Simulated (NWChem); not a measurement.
```csv
,SMILES,formula,geometry optimised at
A,[CH3][SnH],"CH4Sn, singlet",PBE-D3(BJ)/def2-SVP
B,FC1=C(F)C(F)(F)C1(F)F,C4F6,PBE0/def2-SVP
C,CCOCC,C4H10O,PBE0/def2-SVP
D,C1CC=CCC1,C6H10,PBE0/def2-SVP
```

Task: Rank by dipole moment, lowest first, as NWChem gives it at B3LYP/def2-TZVP; def2 core potentials past Kr. Flexible species stand in one conformer each, which need not be the lowest.

Result: D (0.34 D), A (0.68 D), C (1.12 D), B (1.41 D)
